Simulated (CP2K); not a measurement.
**C2H7AlO2 (SMILES CO[CH](O)[AlH2]): GFN2-xTB**

Aim: the vertical ionisation energy of C2H7AlO2 at GFN2-xTB, from 2 runs. 

Program for the calculation: CP2K 2026.2.

2 further runs of the same task are left out: 1 that didn't finish, 1 set aside as unsound or not needed.

**1. The structure to begin with**

C2H7AlO2 has 12 atoms, charge 0, and is taken as a singlet. As SMILES, `CO[CH](O)[AlH2]`. The shape comes from a force field and isn't a relaxed structure. This is one conformer, not always the lowest.

Bond lengths: C1–O2 1.430 Å, O2–C3 1.391 Å, C3–O4 1.372 Å, C3–Al5 2.010 Å, C1–H6 1.070 Å, C1–H7 1.078 Å, C1–H8 1.134 Å, C3–H9 1.176 Å, O4–H10 0.933 Å, Al5–H11 1.567 Å, Al5–H12 1.604 Å. Some angles: C1–O2–C3 107.7°, O2–C3–O4 115.0°, O2–C3–Al5 108.7°, O4–C3–Al5 107.0°, O2–C1–H6 111.6°, O2–C1–H7 111.3°, O2–C1–H8 103.0°, O2–C3–H9 110.2°, O4–C3–H9 110.6°, Al5–C3–H9 104.7°.

**2. Energy and gradient at GFN2-xTB**

Input file run.inp:

```
&GLOBAL
  PROJECT run
  RUN_TYPE ENERGY_FORCE
  PRINT_LEVEL MEDIUM
&END GLOBAL

&FORCE_EVAL
  METHOD QUICKSTEP
  &DFT
    &QS
      METHOD XTB
      EPS_DEFAULT 1.0E-10
      &XTB
        GFN_TYPE TBLITE
        &TBLITE
          METHOD GFN2
        &END TBLITE
        CHECK_ATOMIC_CHARGES F
      &END XTB
    &END QS
    &POISSON
      PERIODIC NONE
      POISSON_SOLVER ANALYTIC
    &END POISSON
    &SCF
      SCF_GUESS ATOMIC
      EPS_SCF 1.0E-07
      MAX_SCF 150
      ADDED_MOS 8
      &DIAGONALIZATION
        ALGORITHM STANDARD
      &END DIAGONALIZATION
      &MIXING
        METHOD DIRECT_P_MIXING
        ALPHA 0.4
      &END MIXING
      &SMEAR ON
        METHOD FERMI_DIRAC
        ELECTRONIC_TEMPERATURE [K] 300
      &END SMEAR
    &END SCF
    &PRINT
      &MOMENTS
        PERIODIC F
        REFERENCE COM
        MAX_MOMENT 1
      &END MOMENTS
      &MO ON
        ENERGIES T
        OCCUPATION_NUMBERS T
        NDIGITS 6
        &EACH
          QS_SCF 0
        &END EACH
        ADD_LAST NUMERIC
      &END MO
      &HIRSHFELD OFF
      &END HIRSHFELD
    &END PRINT
  &END DFT
  &SUBSYS
    &CELL
      ABC 14.9 14.5 14
      PERIODIC NONE
    &END CELL
    &COORD
      C     -1.326100    -0.562700     1.291000
      O     -0.881500     0.396200     0.328300
      C      0.291300    -0.089700    -0.240600
      O      0.115700    -1.071700    -1.182600
      Al     1.247300     1.429600    -1.144700
      H     -0.687600    -0.585100     2.148800
      H     -1.525300    -1.516900     0.831200
      H     -2.309800    -0.126200     1.649200
      H      1.030100    -0.450400     0.599600
      H      0.889900    -1.577000    -1.309500
      H      2.629500     1.200400    -1.847000
      H      0.603500     2.898200    -1.089700
    &END COORD
    &TOPOLOGY
      &CENTER_COORDINATES
      &END CENTER_COORDINATES
    &END TOPOLOGY
  &END SUBSYS
  &PRINT
    &FORCES ON
    &END FORCES
  &END PRINT
&END FORCE_EVAL
```

Launch:

```console
OMP_NUM_THREADS=1 cp2k.psmp -i run.inp > run.out 2>&1
```

Log (excerpt; [...] marks lines left out):

```text
CP2K| version string:                                       CP2K version 2026.2
[...]
 GLOBAL| Method name                                                        CP2K
[...]
 GLOBAL| Run type                                                   ENERGY_FORCE
[...]
                             - Atoms:                                         12
[...]
                             - Spherical basis functions:                     32
[...]
 Number of electrons:                                                         30
[...]
  *** SCF run converged in    18 steps ***
[...]
  Fermi energy:                                                -0.26624525407767
[...]
 TB_DIPOLE| Moment [Debye]          1.10669075      -1.56949313       0.99520946
 TB_DIPOLE| Derivative [a.u.]       0.00000000       0.00000000       0.00000000
[...]
 ENERGY| Total FORCE_EVAL ( QS ) energy [hartree]            -16.988469318861672
 FORCES| Atomic forces [hartree/bohr]
 FORCES|   Atom     x               y               z               |f|
 FORCES|      1 -4.82864117E-02  3.52082540E-02  5.26625841E-04   5.97618276E-02
 FORCES|      2  1.11247803E-02 -2.60137679E-02  5.85329287E-03   2.88918309E-02
 FORCES|      3  4.21934029E-02  4.50388601E-02  2.79237525E-02   6.77386014E-02
 FORCES|      4 -3.84273446E-02 -2.36417109E-02 -2.23072931E-02   5.03309709E-02
 FORCES|      5 -4.72926291E-03  2.50626679E-02 -2.41324982E-03   2.56188802E-02
 FORCES|      6  1.33292209E-02 -5.80084918E-03  7.03291069E-03   1.61486784E-02
 FORCES|      7  3.36456688E-03 -6.99434895E-03 -6.90035528E-04   7.79213556E-03
 FORCES|      8  1.44683008E-02 -1.16769741E-02 -5.30521760E-03   1.93346525E-02
 FORCES|      9 -1.89969751E-02 -5.00142669E-03 -8.64465259E-03   2.14622774E-02
 FORCES|     10  2.43765227E-02 -1.39991015E-02 -7.01600437E-04   2.81190673E-02
 FORCES|     11 -4.09185187E-03 -2.67378023E-03  2.58928337E-04   4.89483364E-03
 FORCES|     12  5.67505168E-03 -9.50782250E-03 -1.53346118E-03   1.11783900E-02
 FORCES| Sum     2.77555756E-17 -1.54390389E-16  1.07119175E-16
[...]
```

Run time: 0.92 s. Hardware: 1 thread of Intel Xeon 6975P-C (Granite Rapids), shared host; peak memory 0.19 GiB.

**3. The doublet cation, same level**

Input file molecule.inp:

```
&GLOBAL
   PROJECT molecule
   RUN_TYPE ENERGY_FORCE
   PRINT_LEVEL MEDIUM
&END

&FORCE_EVAL
   METHOD QS
   &DFT
      CHARGE 1
      MULTIPLICITY 2
      UKS T
      &QS
         METHOD XTB
         EPS_DEFAULT 1.0E-10
         &XTB
            GFN_TYPE TBLITE
            &TBLITE
               METHOD GFN2
            &END
            CHECK_ATOMIC_CHARGES F
         &END
      &END
      &POISSON
         PERIODIC NONE
         POISSON_SOLVER ANALYTIC
      &END
      ! SCF settings
      &SCF
         SCF_GUESS ATOMIC
         EPS_SCF 1.0E-07
         MAX_SCF 150
         ADDED_MOS 2
         &DIAGONALIZATION
            ALGORITHM STANDARD
         &END
         &MIXING
            METHOD DIRECT_P_MIXING
            ALPHA 0.4
         &END
      &END
      ! extra output
      &PRINT
         &MOMENTS
            PERIODIC F
            REFERENCE COM
            MAX_MOMENT 1
         &END
         &MO ON
            ENERGIES T
            OCCUPATION_NUMBERS T
            NDIGITS 6
            &EACH
               QS_SCF 0
            &END
            ADD_LAST NUMERIC
         &END
         &HIRSHFELD OFF
         &END
      &END
   &END
   ! structure
   &SUBSYS
      ! box in angstrom
      &CELL
         ABC 14.9 14.5 14
         PERIODIC NONE
      &END
      &COORD
         C     -1.326100    -0.562700     1.291000
         O     -0.881500     0.396200     0.328300
         C      0.291300    -0.089700    -0.240600
         O      0.115700    -1.071700    -1.182600
         Al     1.247300     1.429600    -1.144700
         H     -0.687600    -0.585100     2.148800
         H     -1.525300    -1.516900     0.831200
         H     -2.309800    -0.126200     1.649200
         H      1.030100    -0.450400     0.599600
         H      0.889900    -1.577000    -1.309500
         H      2.629500     1.200400    -1.847000
         H      0.603500     2.898200    -1.089700
      &END
      &TOPOLOGY
         &CENTER_COORDINATES
         &END
      &END
   &END
   &PRINT
      &FORCES ON
      &END
   &END
&END
```

Launch:

```console
OMP_NUM_THREADS=1 cp2k.psmp -i molecule.inp -o molecule.out
```

Log (excerpt; [...] marks lines left out):

```text
CP2K| version string:                                       CP2K version 2026.2
[...]
 GLOBAL| Method name                                                        CP2K
[...]
 GLOBAL| Run type                                                   ENERGY_FORCE
[...]
                             - Atoms:                                         12
[...]
                             - Spherical basis functions:                     32
[...]
 Number of electrons:                                                         15
[...]
  *** SCF run converged in    26 steps ***
[...]
  Fermi energy:                                                -0.59126855441945
[...]
 TB_DIPOLE| Moment [Debye]          2.42641405      -1.04389980       0.81001912
 TB_DIPOLE| Derivative [a.u.]       0.00000000       0.00000000       0.00000000
[...]
 ENERGY| Total FORCE_EVAL ( QS ) energy [hartree]            -16.514550201983035
 FORCES| Atomic forces [hartree/bohr]
 FORCES|   Atom     x               y               z               |f|
 FORCES|      1 -3.85867326E-02  2.67081594E-02  5.83465264E-03   4.72895854E-02
 FORCES|      2  2.76153796E-02 -1.15117303E-02 -2.09491364E-02   3.65239023E-02
 FORCES|      3 -1.28126584E-02 -2.87949754E-02  3.59341630E-02   4.77972687E-02
 FORCES|      4 -2.67823906E-02  3.04853834E-02  6.19585949E-03   4.10492841E-02
 FORCES|      5  9.33357117E-03  3.87927695E-02 -1.32050932E-02   4.20281930E-02
 FORCES|      6  1.16055162E-02 -5.76154753E-03  9.42354945E-03   1.60214456E-02
 FORCES|      7  2.63950617E-03 -7.20680209E-03 -1.52452468E-03   7.82490669E-03
 FORCES|      8  1.57141976E-02 -8.18557390E-03 -6.28717780E-03   1.88007508E-02
 FORCES|      9 -1.03685366E-02  5.33729824E-03 -1.25398753E-02   1.71243037E-02
 FORCES|     10  2.86251781E-02 -2.18727573E-02 -7.26526868E-03   3.67505437E-02
 FORCES|     11 -7.88662368E-03 -5.69653994E-03  3.54236728E-03   1.03536354E-02
 FORCES|     12  9.03593067E-04 -1.22936841E-02  8.40484229E-04   1.23554669E-02
 FORCES| Sum    -1.18178037E-16 -3.81639165E-17  1.24574830E-16
[...]
```

It took 0.94 s on 1 thread of Intel Xeon 6975P-C (Granite Rapids), shared host; peak memory 0.19 GiB.

**4. Summary of results**

Level: GFN2-xTB.

| quantity | value |
| --- | --- |
| singlet C2H7AlO2: total energy | -16.98847 Eh |
| singlet C2H7AlO2: dipole moment (from atomic charges alone) | 2.16 D |
| singlet C2H7AlO2: HOMO energy | -9.79 eV |
| singlet C2H7AlO2: LUMO energy | -6.35 eV |
| singlet C2H7AlO2: HOMO–LUMO gap | 3.44 eV |
| singlet C2H7AlO2: largest force on an atom | 3.483 eV/Å |
| doublet cation: total energy | -16.51455 Eh |
| doublet cation: HOMO energy (highest over α and β) | -16.25 eV |
| doublet cation: LUMO energy (lowest over α and β) | -15.95 eV |
| doublet cation: largest force on an atom | 2.458 eV/Å |
| vertical ionisation energy (to the doublet cation) | 12.896 eV |

The vertical ionisation energy comes to 12.90 eV (297 kcal/mol). The largest force (singlet C2H7AlO2) is 3.48 eV/Å: the shape isn't a stationary point for this species at this level. No empirical shift is applied, and without it xTB methods put this difference several eV too high. The dipole (singlet C2H7AlO2) comes from point charges on the atoms alone, without atomic dipoles, so it is partial.
